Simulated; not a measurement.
# CH4GeO2 (SMILES O=C[O][GeH3]): r2SCAN/def2-SVP

Aim: the vertical ionisation energy of CH4GeO2 at r2SCAN/def2-SVP, from 2 runs. 

The results are computed with an electronic-structure code.

53 further runs of the same task are left out: 53 set aside as unsound or not needed. Runs told in other sessions of the task aren't counted.

### 1 Starting point

The species is CH4GeO2 (8 atoms), meant as a singlet with charge 0. SMILES: `O=C[O][GeH3]`. The shape is that of a PBE0-D4/def2-TZVP optimisation. This is one conformer, not always the lowest.

Bond lengths: O1–C2 1.203 Å, C2–O3 1.318 Å, O3–Ge4 1.840 Å, C2–H5 1.101 Å, Ge4–H6 1.528 Å, Ge4–H7 1.528 Å, Ge4–H8 1.531 Å. Angles: O1–C2–O3 124.7°, C2–O3–Ge4 113.7°, O1–C2–H5 123.7°, O3–C2–H5 111.6°, O3–Ge4–H6 108.6°, O3–Ge4–H7 108.6°, O3–Ge4–H8 100.3°, H6–Ge4–H7 113.7°, H6–Ge4–H8 112.4°, H7–Ge4–H8 112.4°.

### 2 The energy at r2SCAN/def2-SVP

run.yaml reads:

```yaml
crystal:
  periodic: [false, false, false]
  atoms:
    - {symbol: O, position_ang: [1.249800, -0.737800, 1.111600]}
    - {symbol: C, position_ang: [1.395900, 0.277800, 0.484100]}
    - {symbol: O, position_ang: [0.493200, 0.797800, -0.322800]}
    - {symbol: Ge, position_ang: [-1.061900, -0.180000, -0.421000]}
    - {symbol: H, position_ang: [2.310300, 0.889700, 0.516800]}
    - {symbol: H, position_ang: [-1.700900, -0.218500, 0.966900]}
    - {symbol: H, position_ang: [-0.732900, -1.562300, -0.983900]}
    - {symbol: H, position_ang: [-1.861500, 0.676100, -1.407500]}
basis:
  gaussian:
    orbitals: def2-SVP
hamiltonian:
  xc: {name: r2SCAN}
accuracy: high
output: {orbitals: {seedname: orbitals}}
```

Command:

```bash
$ dft run run.yaml --threads 1 --pin off --max-ram 2610MiB --events-out events.jsonl --progress --plain --runs-dir runs
```

Standard output:

```text
Warning: RAYON_NUM_THREADS=1 ignored (pool sized by the plan → 1); use --threads N
Functional definition: r2SCAN
  name "r2SCAN"
  parameter k0 = 0.174
  parameter k1 = 0.065
  parameter a1 = 4.9479
  exchange = r2scan_x(k0 = k0, k1 = k1, a1 = a1)
  correlation = r2scan_c
2075 factors; integrals over basis functions are off by at most 4.6e-9 eV
mean field evaluation 1: about -61696.4848 eV, gradient 5.2e1 eV
mean field evaluation 2: about -61684.3969 eV, gradient 9.4e1 eV
mean field evaluation 4: about -61700.8722 eV, gradient 9.8e0 eV
mean field evaluation 8: about -61701.0459 eV, gradient 5.5e-1 eV
mean field evaluation 16: about -61701.0466 eV, gradient 1.9e-5 eV
mean field -61701.04655436 eV, -2267.4716384012 hartree, gradient 2.5e-8 eV, S^2 0.000000; 0 other end points of the search recorded, 0 dependent functions left out
reference -61701.04655508 eV, -2267.4716384276 hartree; 29, 29 occupied and 65, 65 virtual orbitals, 2075 factors
Total energy: -61701.04655508 eV, -2267.4716384276 hartree
```

Run time: 15 s. Hardware: 1 thread of Arm Neoverse V2, shared host; peak memory 0.29 GiB.

### 3 The doublet cation, same level

job.yaml reads:

```yaml
crystal:
  periodic: [false, false, false]
  atoms:
    - {symbol: O, position_ang: [1.249800, -0.737800, 1.111600]}
    - {symbol: C, position_ang: [1.395900, 0.277800, 0.484100]}
    - {symbol: O, position_ang: [0.493200, 0.797800, -0.322800]}
    - {symbol: Ge, position_ang: [-1.061900, -0.180000, -0.421000]}
    - {symbol: H, position_ang: [2.310300, 0.889700, 0.516800]}
    - {symbol: H, position_ang: [-1.700900, -0.218500, 0.966900]}
    - {symbol: H, position_ang: [-0.732900, -1.562300, -0.983900]}
    - {symbol: H, position_ang: [-1.861500, 0.676100, -1.407500]}
basis:
  gaussian:
    orbitals: def2-SVP
hamiltonian:
  xc: {name: r2SCAN}
total_charge: 1
magnetization:
  spin_polarized: true
  initial_magnetization: 1
output: {orbitals: {seedname: orbitals}}
accuracy: high
```

Command:

```bash
$ dft run job.yaml --threads 1 --pin off --max-ram 2610MiB --events-out events.jsonl --progress --plain --runs-dir runs
```

Standard output:

```text
Warning: RAYON_NUM_THREADS=1 ignored (pool sized by the plan → 1); use --threads N
[... 7 set-up lines as earlier in the session ...]
2075 factors; integrals over basis functions are off by at most 4.6e-9 eV
mean field evaluation 1: about -61674.8636 eV, gradient 5.9e1 eV
mean field evaluation 2: about -61496.5800 eV, gradient 1.6e2 eV
mean field evaluation 4: about -61680.8455 eV, gradient 4.5e1 eV
mean field evaluation 8: about -61690.4191 eV, gradient 1.3e0 eV
mean field evaluation 16: about -61690.4276 eV, gradient 6.1e-3 eV
mean field evaluation 32: about -61690.4276 eV, gradient 3.7e-7 eV
mean field -61690.42759606 eV, -2267.0813988816 hartree, gradient 6.6e-8 eV, S^2 0.756265; 5 other end points of the search recorded, 0 dependent functions left out
reference -61690.42759802 eV, -2267.0813989536 hartree; 29, 28 occupied and 65, 66 virtual orbitals, 2075 factors
Total energy: -61690.42759802 eV, -2267.0813989536 hartree
```

Wall time 41 s (1 thread of Arm Neoverse V2, shared host); peak memory 0.45 GiB.

### 4 Outcome

At r2SCAN/def2-SVP:

| quantity | value |
| --- | --- |
| singlet CH4GeO2: total energy | -2267.47164 Eh |
| singlet CH4GeO2: HOMO energy | -6.91 eV |
| singlet CH4GeO2: LUMO energy | -0.74 eV |
| singlet CH4GeO2: HOMO–LUMO gap | 6.17 eV |
| doublet cation: total energy | -2267.08140 Eh |
| doublet cation: HOMO energy (highest over α and β) | -14.29 eV |
| doublet cation: LUMO energy (lowest over α and β) | -13.95 eV |
| doublet cation: ⟨S²⟩ | 0.756 |
| vertical ionisation energy (to the doublet cation) | 10.619 eV |

In words: Removing an electron at fixed nuclei costs 10.62 eV (1025 kJ/mol). The negative HOMO energy of the first species, 6.91 eV, lies 3.71 eV below that difference.
